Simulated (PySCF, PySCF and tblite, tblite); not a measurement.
# C8H16: a path driven as ring inversion, and NMR exchange, part 2 of 4

PySCF and tblite. Atoms count from 0.

### 12 Saddle search, leg 6

Job settings and geometry (Å):

```
{"job": {"xc": "GFN2-xTB", "basis": "xTB", "kind": "saddle"}, "charge": 0, "multiplicity": 1}
C     -1.766945    -0.271591    -0.610023
C     -0.722593     0.324149     0.340584
C     -1.462641     1.131403     1.413402
C      0.220556     1.261815    -0.433842
C      1.547046     0.670273    -0.964625
C      1.826838    -0.841694    -0.809633
C      0.811708    -1.645144     0.008392
C      0.092209    -0.775358     1.026760
H     -2.466850     0.501834    -0.920881
H     -2.330837    -1.060827    -0.116482
H     -1.303106    -0.679489    -1.503474
H     -2.192110     0.504949     1.922755
H     -1.987189     1.973199     0.965929
H     -0.766726     1.516178     2.156238
H      0.476224     2.096006     0.222628
H     -0.338573     1.686900    -1.269470
H      2.359497     1.202134    -0.466548
H      1.628027     0.920619    -2.023623
H      2.806028    -0.947503    -0.338263
H      1.908695    -1.294726    -1.799341
H      1.331554    -2.457264     0.521602
H      0.075860    -2.106945    -0.649919
H      0.824476    -0.313869     1.693289
H     -0.571150    -1.395049     1.634545
```

Log:

```text
step      E/eV     max force
  0    -688.48144   0.0054
  1    -688.48358   0.0559
  2    -688.48213   0.0124
  3    -688.48312   0.0150
  4    -688.48430   0.0171
  5    -688.48565   0.0144
  6    -688.48781   0.0164
  7    -688.49019   0.0284
  8    -688.49280   0.0267
  9    -688.49652   0.0399
 10    -688.50025   0.0417
 11    -688.50390   0.0262
 12    -688.50717   0.0614
 13    -688.50555   0.0103
 14    -688.50745   0.0208
 15    -688.50894   0.0217
 16    -688.50999   0.0131
 17    -688.51043   0.0322
 18    -688.51035   0.0049
 19    -688.51055   0.0137
 20    -688.51057   0.0017
lowest wavenumbers (cm-1): -208.1 75.6 182.2 217.7 251.3 257.1
```

Point group C1; 1 imaginary mode, 208i cm⁻¹, carried by C4, C5, H16, H17. Steps downhill from it reached both ends.

### 13 Shieldings, start: PBE0/pcSseg-1

Job settings and geometry (Å):

```
{"job": {"kind": "nmr", "xc": "PBE0", "basis": "pcSseg-1", "pop": false}, "charge": 0, "multiplicity": 1}
C     -2.309645    -0.058024    -0.121236
C     -0.819283     0.106757     0.196526
C     -0.697276     0.820539     1.544790
C     -0.162191     0.928899    -0.922508
C      1.359436     0.980778    -0.815135
C      1.944089    -0.427246    -0.798888
C      1.353941    -1.229431     0.355613
C     -0.167624    -1.283308     0.249226
H     -2.797539     0.912928    -0.175256
H     -2.801388    -0.646145     0.650814
H     -2.449195    -0.562930    -1.074942
H     -1.182590     0.236511     2.324219
H     -1.179475     1.794945     1.498759
H      0.339496     0.969444     1.829824
H     -0.566166     1.943978    -0.911181
H     -0.426209     0.479479    -1.883395
H      1.653477     1.508135     0.093930
H      1.761477     1.540412    -1.663131
H      3.031385    -0.380250    -0.705289
H      1.710446    -0.926338    -1.742638
H      1.647962    -0.775097     1.303296
H      1.752244    -2.246765     0.342760
H     -0.575350    -1.842867     1.094379
H     -0.431756    -1.824638    -0.662982
```

Log:

```text
coarse grid: 18608 points
cycle   1  E = -313.9529153671  dE =  7.894e-01  |g| = 4.958e-01  |ddm| = 4.141e+00
cycle   2  E = -313.9291507412  dE =  2.376e-02  |g| = 5.950e-01  |ddm| = 1.041e+00
cycle   3  E = -314.0216145356  dE = -9.246e-02  |g| = 5.778e-02  |ddm| = 6.157e-01
cycle   4  E = -314.0222212819  dE = -6.067e-04  |g| = 2.404e-02  |ddm| = 7.890e-02
cycle   5  E = -314.0223498033  dE = -1.285e-04  |g| = 4.869e-03  |ddm| = 2.312e-02
cycle   6  E = -314.0223552432  dE = -5.440e-06  |g| = 4.814e-04  |ddm| = 4.654e-03
final grid: 175616 points
cycle   7  E = -314.0751590401  dE = -1.001e-04  |g| = 1.122e-02  |ddm| = 5.334e-02
cycle   8  E = -314.0751428773  dE =  1.616e-05  |g| = 1.382e-02  |ddm| = 2.326e-02
cycle   9  E = -314.0751919370  dE = -4.906e-05  |g| = 1.088e-03  |ddm| = 1.362e-02
cycle  10  E = -314.0751921797  dE = -2.427e-07  |g| = 3.330e-04  |ddm| = 1.445e-03
cycle  11  E = -314.0751922046  dE = -2.483e-08  |g| = 6.417e-05  |ddm| = 2.874e-04
cycle  12  E = -314.0751922055  dE = -9.270e-10  |g| = 1.064e-05  |ddm| = 7.399e-05
converged SCF energy = -314.0751922055

GIAO shielding tensors (ppm)
atom      isotropic    diamagn.    paramagn.     s11        s22        s33       span
  0 C      150.652     246.385     -95.733    128.405    135.803    187.748     59.343
  1 C      155.097     244.477     -89.379    152.581    153.436    159.275      6.694
  2 C      161.515     247.815     -86.300    138.137    158.899    187.509     49.371
  3 C      144.665     247.322    -102.657    134.566    139.734    159.693     25.127
  4 C      160.794     246.687     -85.893    155.287    159.496    167.598     12.311
  5 C      156.447     247.254     -90.807    152.619    155.675    161.046      8.426
  6 C      160.806     246.682     -85.876    155.308    159.501    167.608     12.300
  7 C      144.666     247.319    -102.653    134.559    139.733    159.706     25.147
  8 H       30.749      30.706       0.043     27.089     28.024     37.135     10.046
  9 H       30.748      30.705       0.044     27.088     28.023     37.134     10.046
 10 H       30.932      30.916       0.016     26.998     28.604     37.194     10.196
 11 H       31.142      31.551      -0.409     27.470     28.227     37.730     10.260
 12 H       31.142      31.552      -0.409     27.470     28.227     37.730     10.260
 13 H       30.033      31.871      -1.838     25.328     29.930     34.842      9.515
 14 H       30.345      32.513      -2.167     26.026     29.408     35.602      9.575
 15 H       30.605      32.796      -2.191     26.208     30.051     35.555      9.347
 16 H       30.231      31.329      -1.098     26.445     29.014     35.234      8.790
 17 H       30.132      29.654       0.478     24.783     27.830     37.782     12.999
 18 H       29.967      29.090       0.877     25.177     27.472     37.252     12.075
 19 H       30.639      30.588       0.051     27.036     28.075     36.806      9.769
 20 H       30.232      31.329      -1.097     26.445     29.014     35.237      8.792
 21 H       30.133      29.656       0.477     24.785     27.832     37.784     12.999
 22 H       30.347      32.514      -2.168     26.027     29.410     35.603      9.576
 23 H       30.605      32.798      -2.193     26.209     30.052     35.556      9.347
```

Wall time 52 s (1 thread of Arm Neoverse V1, shared host); peak memory 1 GiB.

Key values: HOMO -8.15 eV, LUMO 1.38 eV; dipole 0.09 D.

### 14 Shieldings, saddle of leg 6: PBE0/pcSseg-1

Job settings and geometry (Å):

```
{"job": {"kind": "nmr", "xc": "PBE0", "basis": "pcSseg-1", "pop": false}, "charge": 0, "multiplicity": 1}
C     -1.574645    -0.256292    -0.736177
C     -0.695848     0.344026     0.361705
C     -1.593327     1.100407     1.346099
C      0.333406     1.313659    -0.223071
C      1.453758     0.653927    -1.048603
C      1.629777    -0.878145    -0.948669
C      0.897063    -1.622706     0.185036
C      0.088499    -0.729224     1.119607
H     -2.205861     0.517436    -1.169297
H     -2.219099    -1.031068    -0.325445
H     -0.976910    -0.687712    -1.531970
H     -2.358227     0.438773     1.747148
H     -2.086816     1.934244     0.851013
H     -1.011528     1.492736     2.177688
H      0.783866     1.853380     0.613427
H     -0.177789     2.054628    -0.841265
H      2.394500     1.127965    -0.762902
H      1.298578     0.894939    -2.101825
H      2.698744    -1.082015    -0.866368
H      1.312449    -1.317636    -1.896429
H      1.620860    -2.181051     0.782329
H      0.222275    -2.357954    -0.256752
H      0.759103    -0.228764     1.822291
H     -0.592828    -1.353554     1.702427
```

Log:

```text
coarse grid: 18608 points
cycle   1  E = -313.9368906289  dE =  7.664e-01  |g| = 4.870e-01  |ddm| = 4.164e+00
cycle   2  E = -313.9150904835  dE =  2.180e-02  |g| = 5.806e-01  |ddm| = 1.037e+00
cycle   3  E = -314.0032851763  dE = -8.819e-02  |g| = 5.826e-02  |ddm| = 6.174e-01
cycle   4  E = -314.0039073250  dE = -6.221e-04  |g| = 2.355e-02  |ddm| = 8.140e-02
cycle   5  E = -314.0040299387  dE = -1.226e-04  |g| = 4.972e-03  |ddm| = 2.286e-02
cycle   6  E = -314.0040355824  dE = -5.644e-06  |g| = 4.474e-04  |ddm| = 4.730e-03
final grid: 175616 points
cycle   7  E = -314.0577507411  dE = -1.029e-04  |g| = 1.111e-02  |ddm| = 5.529e-02
cycle   8  E = -314.0577348738  dE =  1.587e-05  |g| = 1.368e-02  |ddm| = 2.379e-02
cycle   9  E = -314.0577829623  dE = -4.809e-05  |g| = 1.086e-03  |ddm| = 1.389e-02
cycle  10  E = -314.0577832022  dE = -2.398e-07  |g| = 3.277e-04  |ddm| = 1.490e-03
cycle  11  E = -314.0577832262  dE = -2.402e-08  |g| = 6.558e-05  |ddm| = 2.793e-04
cycle  12  E = -314.0577832271  dE = -9.610e-10  |g| = 1.066e-05  |ddm| = 7.464e-05
converged SCF energy = -314.0577832271

GIAO shielding tensors (ppm)
atom      isotropic    diamagn.    paramagn.     s11        s22        s33       span
  0 C      161.556     247.927     -86.371    145.171    153.466    186.031     40.860
  1 C      156.070     244.255     -88.185    150.177    153.775    164.259     14.083
  2 C      151.590     246.185     -94.594    131.750    135.142    187.879     56.129
  3 C      149.463     246.584     -97.121    137.434    139.605    171.351     33.917
  4 C      169.604     243.517     -73.913    151.593    178.199    179.019     27.426
  5 C      172.072     244.242     -72.171    158.371    177.775    180.069     21.699
  6 C      166.627     245.565     -78.938    153.595    170.250    176.037     22.442
  7 C      147.883     247.260     -99.377    136.148    142.557    164.944     28.797
  8 H       30.953      31.621      -0.669     27.196     28.223     37.438     10.242
  9 H       30.964      31.684      -0.720     27.271     27.966     37.657     10.386
 10 H       30.391      32.135      -1.744     25.333     30.683     35.156      9.823
 11 H       30.766      30.600       0.166     26.977     28.092     37.229     10.252
 12 H       30.763      30.590       0.173     27.041     28.086     37.161     10.120
 13 H       30.894      30.768       0.127     26.937     28.411     37.336     10.399
 14 H       30.471      32.658      -2.187     24.945     30.625     35.842     10.897
 15 H       30.348      32.363      -2.015     25.846     29.671     35.527      9.682
 16 H       29.939      29.604       0.335     23.806     28.825     37.185     13.379
 17 H       29.911      29.801       0.110     24.334     28.654     36.744     12.410
 18 H       30.020      28.996       1.024     23.832     28.682     37.547     13.716
 19 H       30.007      29.933       0.074     25.171     28.342     36.509     11.338
 20 H       29.941      29.641       0.299     24.181     28.246     37.394     13.213
 21 H       29.988      30.969      -0.981     25.983     28.205     35.774      9.791
 22 H       30.580      32.654      -2.074     26.292     29.431     36.018      9.726
 23 H       30.483      32.414      -1.932     25.942     29.634     35.872      9.930
```

It took 54 s on 1 thread of Arm Neoverse V1, shared host; peak memory 1 GiB.

Key values: HOMO -8.11 eV, LUMO 1.09 eV; dipole 0.11 D.

### 15 Single-point energy, saddle of leg 1: PBE0/pcSseg-1

Job settings and geometry (Å):

```
{"job": {"kind": "sp", "xc": "PBE0", "basis": "pcSseg-1", "pop": false}, "charge": 0, "multiplicity": 1}
C     -2.086102    -0.148375    -0.438854
C     -0.775671     0.141530     0.304237
C     -1.124990     0.738880     1.674246
C      0.032244     1.205992    -0.489623
C      1.361299     0.820386    -1.177109
C      1.786982    -0.634045    -1.009261
C      1.467281    -1.097484     0.402753
C     -0.044771    -1.198997     0.526504
H     -2.693745     0.751466    -0.514117
H     -2.663663    -0.904545     0.089791
H     -1.883002    -0.511903    -1.444087
H     -1.784425     0.071216     2.225726
H     -1.631812     1.695243     1.559863
H     -0.223752     0.894077     2.263736
H      0.253335     2.024678     0.196958
H     -0.634197     1.620626    -1.247581
H      2.152496     1.448780    -0.761757
H      1.301085     1.052227    -2.242188
H      2.854684    -0.722439    -1.220468
H      1.255105    -1.271375    -1.719334
H      1.868518    -0.387336     1.128096
H      1.916855    -2.073223     0.598723
H     -0.315462    -1.591134     1.508929
H     -0.388292    -1.924248    -0.215183
```

Log:

```text
coarse grid: 18608 points
cycle   1  E = -313.9351742466  dE =  7.692e-01  |g| = 4.904e-01  |ddm| = 4.134e+00
cycle   2  E = -313.9149100060  dE =  2.026e-02  |g| = 5.784e-01  |ddm| = 1.010e+00
cycle   3  E = -314.0025909071  dE = -8.768e-02  |g| = 5.332e-02  |ddm| = 5.932e-01
cycle   4  E = -314.0030917624  dE = -5.009e-04  |g| = 2.386e-02  |ddm| = 7.499e-02
cycle   5  E = -314.0032190422  dE = -1.273e-04  |g| = 4.935e-03  |ddm| = 2.362e-02
cycle   6  E = -314.0032246274  dE = -5.585e-06  |g| = 5.838e-04  |ddm| = 4.565e-03
final grid: 175616 points
cycle   7  E = -314.0561565640  dE = -7.761e-05  |g| = 1.068e-02  |ddm| = 4.806e-02
cycle   8  E = -314.0561420876  dE =  1.448e-05  |g| = 1.313e-02  |ddm| = 2.225e-02
cycle   9  E = -314.0561864857  dE = -4.440e-05  |g| = 9.289e-04  |ddm| = 1.287e-02
cycle  10  E = -314.0561866601  dE = -1.743e-07  |g| = 3.001e-04  |ddm| = 1.224e-03
cycle  11  E = -314.0561866806  dE = -2.050e-08  |g| = 5.311e-05  |ddm| = 2.573e-04
cycle  12  E = -314.0561866812  dE = -6.183e-10  |g| = 1.155e-05  |ddm| = 5.921e-05
converged SCF energy = -314.0561866812
```

It took 22 s on 1 thread of Arm Neoverse V1, shared host; peak memory 0.77 GiB.

Key values: HOMO -8.21 eV, LUMO 1.26 eV; dipole 0.13 D.

### 16 Single-point energy, minimum 1: PBE0/pcSseg-1

Job settings and geometry (Å):

```
{"job": {"kind": "sp", "xc": "PBE0", "basis": "pcSseg-1", "pop": false}, "charge": 0, "multiplicity": 1}
C     -2.089864     0.056354    -0.481972
C     -0.780423     0.177942     0.302266
C     -1.101981     0.665380     1.717710
C      0.153957     1.192579    -0.385458
C      1.029705     0.523068    -1.438650
C      2.014839    -0.450229    -0.780822
C      1.419058    -1.069082     0.489038
C     -0.094452    -1.200986     0.362590
H     -2.641215     0.994186    -0.454835
H     -2.717650    -0.721989    -0.052738
H     -1.896230    -0.196016    -1.522179
H     -1.837086     0.015467     2.188279
H     -1.507011     1.674973     1.688593
H     -0.207760     0.674127     2.336927
H      0.800899     1.662630     0.357766
H     -0.444095     1.982713    -0.843903
H      1.578099     1.279128    -2.003869
H      0.393190    -0.011003    -2.146272
H      2.939098     0.072248    -0.526403
H      2.271653    -1.237235    -1.492534
H      1.652416    -0.445021     1.353349
H      1.865590    -2.049054     0.667753
H     -0.491928    -1.765929     1.208109
H     -0.320786    -1.766427    -0.543443
```

Log:

```text
coarse grid: 18608 points
cycle   1  E = -313.9454148245  dE =  7.837e-01  |g| = 4.928e-01  |ddm| = 4.166e+00
cycle   2  E = -313.9227395874  dE =  2.268e-02  |g| = 5.889e-01  |ddm| = 1.026e+00
cycle   3  E = -314.0133539158  dE = -9.061e-02  |g| = 5.668e-02  |ddm| = 6.079e-01
cycle   4  E = -314.0139307215  dE = -5.768e-04  |g| = 2.412e-02  |ddm| = 7.776e-02
cycle   5  E = -314.0140605557  dE = -1.298e-04  |g| = 4.828e-03  |ddm| = 2.351e-02
cycle   6  E = -314.0140658877  dE = -5.332e-06  |g| = 5.485e-04  |ddm| = 4.565e-03
final grid: 175616 points
cycle   7  E = -314.0666097343  dE = -9.499e-05  |g| = 1.090e-02  |ddm| = 5.107e-02
cycle   8  E = -314.0665948458  dE =  1.489e-05  |g| = 1.339e-02  |ddm| = 2.226e-02
cycle   9  E = -314.0666408322  dE = -4.599e-05  |g| = 1.024e-03  |ddm| = 1.302e-02
cycle  10  E = -314.0666410450  dE = -2.127e-07  |g| = 3.264e-04  |ddm| = 1.388e-03
cycle  11  E = -314.0666410690  dE = -2.402e-08  |g| = 6.385e-05  |ddm| = 2.880e-04
cycle  12  E = -314.0666410699  dE = -9.150e-10  |g| = 1.192e-05  |ddm| = 7.177e-05
converged SCF energy = -314.0666410699
```

It took 22 s on 1 thread of Arm Neoverse V1, shared host; peak memory 0.76 GiB.

In short: HOMO -8.23 eV, LUMO 1.32 eV; dipole 0.08 D.

### 17 Single-point energy, minimum 2: PBE0/pcSseg-1

Job settings and geometry (Å):

```
{"job": {"kind": "sp", "xc": "PBE0", "basis": "pcSseg-1", "pop": false}, "charge": 0, "multiplicity": 1}
C     -2.294654     0.118140    -0.165668
C     -0.802756     0.169240     0.181404
C     -0.663463     0.700769     1.611250
C     -0.068635     1.097956    -0.814891
C      1.216029     0.487790    -1.376628
C      2.035321    -0.144521    -0.258945
C      1.274076    -1.318137     0.374188
C     -0.229068    -1.250775     0.089030
H     -2.728014     1.115534    -0.129737
H     -2.830651    -0.512510     0.540919
H     -2.444687    -0.286483    -1.164579
H     -1.138649     0.021322     2.316370
H     -1.144875     1.672979     1.699821
H      0.379420     0.810785     1.892886
H      0.179269     2.034534    -0.311454
H     -0.731254     1.345483    -1.646481
H      1.798235     1.268306    -1.871458
H      0.980655    -0.269086    -2.126793
H      2.243242     0.620987     0.491615
H      2.996550    -0.487147    -0.646420
H      1.445678    -1.328873     1.451588
H      1.654059    -2.263425    -0.019256
H     -0.756293    -1.900609     0.790880
H     -0.424826    -1.636072    -0.913583
```

Log:

```text
coarse grid: 18608 points
cycle   1  E = -313.9424841325  dE =  7.788e-01  |g| = 4.927e-01  |ddm| = 4.177e+00
cycle   2  E = -313.9194651104  dE =  2.302e-02  |g| = 5.900e-01  |ddm| = 1.035e+00
cycle   3  E = -314.0102625230  dE = -9.080e-02  |g| = 5.798e-02  |ddm| = 6.168e-01
cycle   4  E = -314.0108710208  dE = -6.085e-04  |g| = 2.407e-02  |ddm| = 7.999e-02
cycle   5  E = -314.0109998751  dE = -1.289e-04  |g| = 4.928e-03  |ddm| = 2.353e-02
cycle   6  E = -314.0110054402  dE = -5.565e-06  |g| = 5.261e-04  |ddm| = 4.679e-03
final grid: 175616 points
cycle   7  E = -314.0644766665  dE = -1.160e-04  |g| = 1.114e-02  |ddm| = 5.816e-02
cycle   8  E = -314.0644617165  dE =  1.495e-05  |g| = 1.358e-02  |ddm| = 2.318e-02
cycle   9  E = -314.0645090694  dE = -4.735e-05  |g| = 1.137e-03  |ddm| = 1.356e-02
cycle  10  E = -314.0645093315  dE = -2.620e-07  |g| = 3.571e-04  |ddm| = 1.591e-03
cycle  11  E = -314.0645093599  dE = -2.842e-08  |g| = 7.153e-05  |ddm| = 3.118e-04
cycle  12  E = -314.0645093610  dE = -1.152e-09  |g| = 1.171e-05  |ddm| = 7.672e-05
cycle  13  E = -314.0645093611  dE = -3.149e-11  |g| = 3.496e-06  |ddm| = 1.777e-05
converged SCF energy = -314.0645093611
```

Run time: 25 s. Hardware: 1 thread of Arm Neoverse V1, shared host; peak memory 0.77 GiB.

In short: HOMO -8.15 eV, LUMO 1.30 eV; dipole 0.11 D.

(Part 2 of 4 ends here.)
